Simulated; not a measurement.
**ThSb: a line through a two-coordinate scan**

How does the energy of ThSb (Fm-3m, No. 225; 2 atoms in the cell) vary with volume per atom, at c/a of the conventional cell = 1.000?

Method: DFT PBEsol, scalar-relativistic, plane waves, PAW.

41 further runs of the same task are left out: 41 set aside as unsound or not needed.

## (1) The structure to begin with

Symmetry: Fm-3m, No. 225, cubic system. The conventional cell has a = 6.294 Å, b = 6.294 Å, c = 6.294 Å, α = 90.00°, β = 90.00°, γ = 90.00°. Th (site symmetry m-3m) is surrounded by 6 Sb at 3.15 Å. Sb (site symmetry m-3m) has 6 Th at 3.15 Å as nearest neighbours.

As a file:

```
Th Sb
1.0
     0.00000    3.14710    3.14710
     3.14710    0.00000    3.14710
     3.14710    3.14710    0.00000
Th Sb
1 1
Direct
  0.50000 0.50000 0.50000
  0.00000 0.00000 0.00000
```

This cell was relaxed beforehand with the same method: volume 31.17 Å³/atom, gap on the mesh none (metal).

## (2) What is varied

The energy is mapped over volume and the cell's shape.

First coordinate, volume per atom: 9 values from 30.38 to 36.71 Å³. Second coordinate, c/a of the conventional cell: 9 values from 0.923 to 1.083.

Nothing else is relaxed (symmetry fixes all fractional coordinates). Energies count from the relaxed crystal. Points are written as (first, second).

## (3) Grid point (31.96 Å³, 1.000)

Contents of input.yaml:

```yaml
crystal:
  lattice:
    - [0.0, 3.1735449137, 3.1735449137]
    - [3.1735449137, 0.0, 3.1735449137]
    - [3.1735449137, 3.1735449137, 0.0]
  atoms:
    - { symbol: Th, position: [0.5, 0.5, 0.5] }
    - { symbol: Sb, position: [0.0, 0.0, 0.0] }
basis:
  ecutwfc: 420
kpoints:
  mp_grid: { grid: [14, 14, 14] }
hamiltonian:
  xc: pbesol
scf:
  occupations: { method: gaussian, width: 0.15 }
output:
  forces: true
  stress: true
  eigenvalues: true
```

Command:

```bash
> dft run input.yaml --threads 2 --pin off --max-ram 5120MiB --backend cpu --events-out ev --progress --plain --runs-dir out
```

Standard output, cut to the lines that bear on the results:

```text
Warning: RAYON_NUM_THREADS=2 ignored (pool sized by the plan → 2); use --threads N
[...]
Pseudopotentials: kind: paw
Pseudopotential: Th, paw, valence charge 12, recommended cutoff 420 eV (normal), Th.paw
Pseudopotential: Sb, paw, valence charge 15, recommended cutoff 420 eV (normal), Sb.paw
Functional definition: PBEsol
[...]
Crystal: 2 atoms, lattice volume = 63.924 Å³
Basis set: ecut = 420 eV, 1243 PW (Γ), exchange–correlation on 60×60×60 points (8 copies of the dense FFT grid, shifted against one another)
Bands: 18, of which v1, the nominal top of the filled ones, is band 14 counted from 1 (13 counted from 0)
Symmetry: 48 space group operations
Space group: Fm-3m (ITA 225), of the structure as read, at distance tolerance 4.0e-5 Å
k-points: 104 of 2744
[...]
SCF iter   1: F=—  HF=-19466.011852 eV  |F-HF|=—  |Δ(HF+E_count)|=         —  Δρ=1.85e-3  dr2=1.10e-3  ethr=1.77e-3  ⟨swp⟩=4.8  Hψ=8062  notcnv=0
[...]
SCF iter   6: F=-19466.009897 eV  HF=-19466.009897 eV  |F-HF|=3.82e-8  |Δ(HF+E_count)|=   8.43e-8  Δρ=1.03e-5  dr2=5.30e-8  ethr=3.70e-10  ⟨swp⟩=4.6  Hψ=10029  notcnv=0
[...]
SCF converged after 6 iterations
Free energy (F): -19466.009897 eV
[...]
E sigma→0 (E₀):  -19466.000717 eV
Entropy (-TS):   -0.018360 eV (-9.180 meV/atom)
Fermi energy:    12.634666 eV
[...]
--- Forces (eV/Å), atoms counted from 1 ---
  atom   1  Th     0.00000000     0.00000000     0.00000000
  atom   2  Sb    -0.00000000    -0.00000000     0.00000000
[...]
--- Stress (GPa, compression-positive) ---
       -2.039630       0.000000       0.000000
        0.000000      -2.039630       0.000000
       -0.000000      -0.000000      -2.039630
  P = ⅓ Tr σ = -2.0396 GPa (-20.396 kbar)
--- Band table (eV; the first three rows and the last of 104) ---
  k-point 0: bands = ["-27.5889", "-15.8949", "-15.8949", "-15.8497", "-15.8497", "-15.8497", "-5.3562", "-5.3562", "-5.3562", "2.2266", "11.4820", "11.4820", "11.4820", "12.6406", "12.6406", "12.6406", "13.5527", "13.5527"]
[...]
```

Wall time 3.5 s (2 threads of Arm Neoverse V1, shared host); peak memory 0.41 GiB.

On the map this point reads 5 meV/atom.

## (4) Grid point (32.75 Å³, 1.000)

Changes to input.yaml since step 3:

```diff
@@ -2,5 +2,5 @@
   lattice:
-    - [0.0, 3.1735449137, 3.1735449137]
-    - [3.1735449137, 0.0, 3.1735449137]
-    - [3.1735449137, 3.1735449137, 0.0]
+    - [0.0, 3.1995116442, 3.1995116442]
+    - [3.1995116442, 0.0, 3.1995116442]
+    - [3.1995116442, 3.1995116442, 0.0]
   atoms:
@@ -20 +20,5 @@
   eigenvalues: true
+  write_density: true
+  write_potential: true
+  elf: true
+  volumetric_format: npy
```

Command:

```bash
> dft run input.yaml --threads 2 --pin off --max-ram 5120MiB --backend cpu --events-out ev --progress --plain --runs-dir out
```

Standard output, cut to the lines that bear on the results:

```text
Warning: RAYON_NUM_THREADS=2 ignored (pool sized by the plan → 2); use --threads N
[...]
[... 4 set-up lines as earlier in the session ...]
[...]
Crystal: 2 atoms, lattice volume = 65.506 Å³
Basis set: ecut = 420 eV, 1243 PW (Γ), exchange–correlation on 64×64×64 points (8 copies of the dense FFT grid, shifted against one another)
Bands: 18, of which v1, the nominal top of the filled ones, is band 14 counted from 1 (13 counted from 0)
[... 2 set-up lines as earlier in the session ...]
k-points: 104 of 2744
[...]
SCF iter   1: F=—  HF=-19465.982490 eV  |F-HF|=—  |Δ(HF+E_count)|=         —  Δρ=1.77e-3  dr2=9.97e-4  ethr=1.77e-3  ⟨swp⟩=4.8  Hψ=8057  notcnv=0
[...]
SCF iter   6: F=-19465.980671 eV  HF=-19465.980671 eV  |F-HF|=5.30e-8  |Δ(HF+E_count)|=   8.19e-8  Δρ=1.20e-5  dr2=6.21e-8  ethr=3.70e-10  ⟨swp⟩=8.5  Hψ=15010  notcnv=0
[...]
SCF converged after 6 iterations
Free energy (F): -19465.980671 eV
[...]
E sigma→0 (E₀):  -19465.971290 eV
Entropy (-TS):   -0.018763 eV (-9.381 meV/atom)
Fermi energy:    12.285334 eV
[...]
--- Forces (eV/Å), atoms counted from 1 ---
  atom   1  Th     0.00000000    -0.00000000     0.00000000
  atom   2  Sb    -0.00000000     0.00000000     0.00000000
[...]
--- Stress (GPa, compression-positive) ---
       -3.837979       0.000000      -0.000000
        0.000000      -3.837979       0.000000
       -0.000000       0.000000      -3.837979
  P = ⅓ Tr σ = -3.8380 GPa (-38.380 kbar)
--- Band table (eV; the first three rows and the last of 104) ---
  k-point 0: bands = ["-28.0255", "-16.2453", "-16.2453", "-16.2031", "-16.2031", "-16.2031", "-5.7798", "-5.7798", "-5.7798", "1.9529", "11.1294", "11.1294", "11.1294", "12.2972", "12.2972", "12.2972", "13.1661", "13.1661"]
[...]
```

Wall time 4.9 s (2 threads of Arm Neoverse V1, shared host); peak memory 0.42 GiB.

The maps below are laid out on this run's own conventional cell (a, b, c = 6.399, 6.399, 6.399 Å).

Density in a lattice plane of the grid's cell (edges 6.40 and 6.40 Å, at 0.000 of the third edge), which holds Th and Sb.

Ten even steps from '0' (0.08 e/Å³) to '9' (23.16 e/Å³):
```
531000000000000000000013
100000000000000000000000
000000000000000000000000
000000000000000000000000
000000000000000000000000
000000000000000000000000
000000000000000000000000
000000000000100000000000
000000000013531000000000
000000000026962000000000
000000000013531000000000
000000000000100000000000
000000000000000000000000
000000000000000000000000
000000000000000000000000
000000000000000000000000
000000000000000000000000
100000000000000000000000
531000000000000000000013
962000000000000000000026
```
Columns run along the first of these edges and rows up along the second, over one cell in 24 and 20 even steps from the bottom left corner. Atoms in the plane (fractional): Th at (0.00, 0.50), Th at (0.50, 0.00), Sb at (0.00, 0.00), Sb at (0.50, 0.50).

ELF in the same plane.

Ten even steps from ' ' (0.00) to '@' (0.81):
```
    ::==++**----##@@%%--..--%%@@##----**++==::  
::::--++****--::++%%@@@@%%@@@@%%++::--****++--::
==++++**##++--..::==##%%@@%%##==::..--++##**++++
**********==::....::--======--::....::==********
==------::::::::::------==------::::::::::------
====--::....::==******************==::....::--==
@@%%##==::..--++##**++++==++++**##++--..::==##%%
%%@@@@%%++::--****++--::::::--++****--::++%%@@@@
..--%%@@##----**++==::      ::==++**----##@@%%--
    ++@@##====**++--..      ..--++**====##@@++  
..--%%@@##----**++==::      ::==++**----##@@%%--
%%@@@@%%++::--****++--::::::--++****--::++%%@@@@
@@%%##==::..--++##**++++==++++**##++--..::==##%%
====--::....::==******************==::....::--==
==------::::::::::------==------::::::::::------
**********==::....::--======--::....::==********
==++++**##++--..::==##%%@@%%##==::..--++##**++++
::::--++****--::++%%@@@@%%@@@@%%++::--****++--::
    ::==++**----##@@%%--..--%%@@##----**++==::  
    ..--++**====##@@++      ++@@##====**++--..  
```
Columns run along the first of these edges and rows up along the second, over one cell in 24 and 20 even steps from the bottom left corner. Atoms in the plane (fractional): Th at (0.00, 0.50), Th at (0.50, 0.00), Sb at (0.00, 0.00), Sb at (0.50, 0.50).

Both are smooth fields of the valence electrons: close to the nuclei they are not physical.

Maxima of ELF outside the ion cores: 0.62 beside Sb, off the lines to its neighbours, 1.4 Å from Sb.

Energy on the map's scale: 20 meV/atom.

## (5) Grid point (33.55 Å³, 1.000)

Contents of input.yaml:

```yaml
crystal:
  lattice:
    - [0.0, 3.2250956445, 3.2250956445]
    - [3.2250956445, 0.0, 3.2250956445]
    - [3.2250956445, 3.2250956445, 0.0]
  atoms:
    - { symbol: Th, position: [0.5, 0.5, 0.5] }
    - { symbol: Sb, position: [0.0, 0.0, 0.0] }
basis:
  ecutwfc: 420
kpoints:
  mp_grid: { grid: [14, 14, 14] }
hamiltonian:
  xc: pbesol
scf:
  occupations: { method: gaussian, width: 0.15 }
output:
  forces: true
  stress: true
  eigenvalues: true
```

Command:

```bash
> dft run input.yaml --threads 2 --pin off --max-ram 5120MiB --backend cpu --events-out ev --progress --plain --runs-dir out
```

Standard output, cut to the lines that bear on the results:

```text
[...]
SCF converged after 6 iterations
Free energy (F): -19465.934794 eV
[...]
E sigma→0 (E₀):  -19465.925188 eV
Entropy (-TS):   -0.019211 eV (-9.606 meV/atom)
Fermi energy:    11.950521 eV
[...]
--- Forces (eV/Å), atoms counted from 1 ---
  atom   1  Th     0.00000000     0.00000000     0.00000000
  atom   2  Sb    -0.00000000     0.00000000     0.00000000
[...]
--- Stress (GPa, compression-positive) ---
       -5.406069      -0.000000      -0.000000
       -0.000000      -5.406069      -0.000000
       -0.000000      -0.000000      -5.406069
  P = ⅓ Tr σ = -5.4061 GPa (-54.061 kbar)
--- Band table (eV; the first three rows and the last of 104) ---
  k-point 0: bands = ["-28.4442", "-16.5818", "-16.5818", "-16.5423", "-16.5423", "-16.5423", "-6.1862", "-6.1862", "-6.1862", "1.6917", "10.7923", "10.7923", "10.7923", "11.9681", "11.9681", "11.9681", "12.7965", "12.7965"]
[...]
```

Run time: 3.6 s. Hardware: 2 threads of Arm Neoverse V1, shared host; peak memory 0.42 GiB.

On the map this point reads 43 meV/atom.

## (6) The run at (34.34 Å³, 1.000)

Changes to input.yaml since step 5:

```diff
@@ -2,5 +2,5 @@
   lattice:
-    - [0.0, 3.2250956445, 3.2250956445]
-    - [3.2250956445, 0.0, 3.2250956445]
-    - [3.2250956445, 3.2250956445, 0.0]
+    - [0.0, 3.2502800548, 3.2502800548]
+    - [3.2502800548, 0.0, 3.2502800548]
+    - [3.2502800548, 3.2502800548, 0.0]
   atoms:
```

Command:

```bash
> dft run input.yaml --threads 2 --pin off --max-ram 5120MiB --backend cpu --events-out ev --progress --plain --runs-dir out
```

Standard output, cut to the lines that bear on the results:

```text
[...]
SCF converged after 7 iterations
Free energy (F): -19465.874448 eV
[...]
E sigma→0 (E₀):  -19465.864596 eV
Entropy (-TS):   -0.019705 eV (-9.852 meV/atom)
Fermi energy:    11.629657 eV
[...]
--- Forces (eV/Å), atoms counted from 1 ---
  atom   1  Th     0.00000000    -0.00000000     0.00000000
  atom   2  Sb    -0.00000000    -0.00000000    -0.00000000
[...]
--- Stress (GPa, compression-positive) ---
       -6.770054       0.000000       0.000000
        0.000000      -6.770054       0.000000
        0.000000      -0.000000      -6.770054
  P = ⅓ Tr σ = -6.7701 GPa (-67.701 kbar)
--- Band table (eV; the first three rows and the last of 104) ---
  k-point 0: bands = ["-28.8454", "-16.9052", "-16.9052", "-16.8683", "-16.8683", "-16.8683", "-6.5760", "-6.5760", "-6.5760", "1.4425", "10.4703", "10.4703", "10.4703", "11.6529", "11.6529", "11.6529", "12.4431", "12.4431"]
[...]
```

Run time: 4.5 s. Hardware: 2 threads of Arm Neoverse V1, shared host; peak memory 0.42 GiB.

On the map this point reads 73 meV/atom.

[end of part 1 of 2]
